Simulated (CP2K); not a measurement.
# CH5ClGeS (SMILES [CH3][GeH]([SH])[Cl]): an attempt with CP2K

Aim: the energy of CH5ClGeS.

The results are computed with CP2K 2026.2.

2 further runs of the same task are left out: 1 that didn't finish, 1 set aside as unsound or not needed.

### 1 Starting point

The species is CH5ClGeS (9 atoms), meant as a singlet with charge 0. As SMILES, `[CH3][GeH]([SH])[Cl]`. The shape comes from GFN2-xTB, which is rough for such elements, and wasn't checked as a minimum. This is one conformer, not always the lowest.

Bond lengths: C1–Ge2 1.989 Å, Ge2–S3 2.226 Å, Ge2–Cl4 2.124 Å, C1–H5 1.086 Å, C1–H6 1.085 Å, C1–H7 1.088 Å, Ge2–H8 1.523 Å, S3–H9 1.328 Å. Some angles: C1–Ge2–S3 112.0°, C1–Ge2–Cl4 108.0°, S3–Ge2–Cl4 108.9°, C1–Ge2–H8 113.4°, S3–Ge2–H8 106.4°, Cl4–Ge2–H8 108.0°, Ge2–C1–H5 110.5°, Ge2–C1–H6 110.1°, Ge2–C1–H7 109.9°, Ge2–S3–H9 93.5°.

### 2 The job

Contents of run.inp:

```
&GLOBAL
  PROJECT_NAME run
  RUN_TYPE ENERGY
  PRINT_LEVEL MEDIUM
&END GLOBAL

&FORCE_EVAL
  METHOD QUICKSTEP
  &DFT
    CHARGE 0
    MULTIPLICITY 1
    &QUICKSTEP
      METHOD PM3
      EPS_DEFAULT 1.0E-10
      &SE
        &COULOMB
          CUTOFF [angstrom] 50
          RC_RANGE [angstrom] 0
        &END COULOMB
        &EXCHANGE
          CUTOFF [angstrom] 50
          RC_RANGE [angstrom] 0
        &END EXCHANGE
      &END SE
    &END QS
    &POISSON
      PERIODIC NONE
      POISSON_SOLVER ANALYTIC
    &END POISSON
    &SCF
      SCF_GUESS ATOMIC
      EPS_SCF 1.0E-06
      MAX_SCF 80
      ADDED_MOS 8
      &DIAGONALIZATION
        ALGORITHM STANDARD
      &END DIAGONALIZATION
      &MIXING
        METHOD DIRECT_P_MIXING
        ALPHA 0.4
      &END MIXING
    &END SCF
    &PRINT
      &MOMENTS
        PERIODIC F
        REFERENCE COM
        MAX_MOMENT 1
      &END MOMENTS
      &MO ON
        ENERGIES T
        OCCUPATION_NUMBERS T
        NDIGITS 6
        &EACH
          QS_SCF 0
        &END EACH
        ADD_LAST NUMERIC
      &END MO
      &HIRSHFELD OFF
      &END HIRSHFELD
    &END PRINT
  &END DFT
  &SUBSYS
    &CELL
      ABC [angstrom] 12.2 12 10.8
      PERIODIC NONE
    &END CELL
    &COORD
      UNIT bohr
      C     -1.3934085     1.7215405    -1.0653331
      Ge    -0.1949064    -1.3240555     0.7834238
      S      3.3530167    -0.5790499     2.9163009
      Cl     0.4865667    -4.2221584    -1.9077163
      H     -1.7004512     3.2782780     0.2348174
      H     -3.1509293     1.3082574    -2.0382397
      H      0.0061227     2.2896111    -2.4594974
      H     -2.0982385    -2.3192798     2.6982832
      H      4.6922089    -0.1531434     0.8379424
    &END COORD
    &TOPOLOGY
      &CENTER_COORDINATES
      &END CENTER_COORDINATES
    &END TOPOLOGY
  &END SUBSYS
&END FORCE_EVAL
```

Run with:

```bash
$ OMP_NUM_THREADS=1 cp2k.psmp -i run.inp -o run.out
```

Standard output:

```text
Possible matches for unknown subsection

 QUICKSTEP

   keyword UKS in section %__ROOT__%FORCE_EVAL%DFT score:  104
   keyword MULTIP in section %__ROOT__%FORCE_EVAL%DFT score:  104
   keyword ROKS in section %__ROOT__%FORCE_EVAL%DFT score:  103
   enum MULLIKEN in section %__ROOT__%FORCE_EVAL%DFT for keyword PLUS_U_METHOD score:  103
   keyword SUBCELLS in section %__ROOT__%FORCE_EVAL%DFT score:  103

 *******************************************************************************
 *   ___                                                                       *
 *  /   \                                                                      *
 * [ABORT]                                                                     *
 *  \___/               unknown subsection QUICKSTEP of section DFT            *
 *    |                                                                        *
 *  O/|                                                                        *
 * /| |                                                                        *
 * / \                                               input/input_parsing.F:192 *
 *******************************************************************************

 ===== Routine Calling Stack =====

            4 section_vals_parse
            3 section_vals_parse
            2 section_vals_parse
            1 read_input

Program received signal SIGABRT: Process abort signal.

Backtrace for this error:
#0  0x42ac3a98f957 in ???
#1  0x42ac5b244cac in __pthread_kill_implementation
#2  0x42ac5b1ebfb7 in raise
#3  0x42ac5b1d5d37 in abort
#4  0x42ac3b062d83 in ???
#5  0x42ac3b064297 in ???
#6  0x42ac3b1d3e77 in ???
#7  0x42ac3b1d38f7 in ???
#8  0x42ac3b1d38f7 in ???
#9  0x42ac3aaa9807 in ???
#10  0x42ac3b314e8b in ???
#11  0x42ac3b319d0b in ???
#12  0x42ac3aa30db3 in ???
#13  0x42ac3aa2ef13 in ???
#14  0x42ac5b1d6573 in __libc_start_call_main
#15  0x42ac5b1d6657 in __libc_start_main_impl
#16  0x42ac3aa2f06f in ???
#17  0xffffffffffffffff in ???
```

Wall time 0.3 s (1 thread of Arm Neoverse V1, shared host).

### 3 What went wrong

The input was rejected.

The telling line is `\___/               unknown subsection QUICKSTEP of section DFT`. The fault: unknown section.
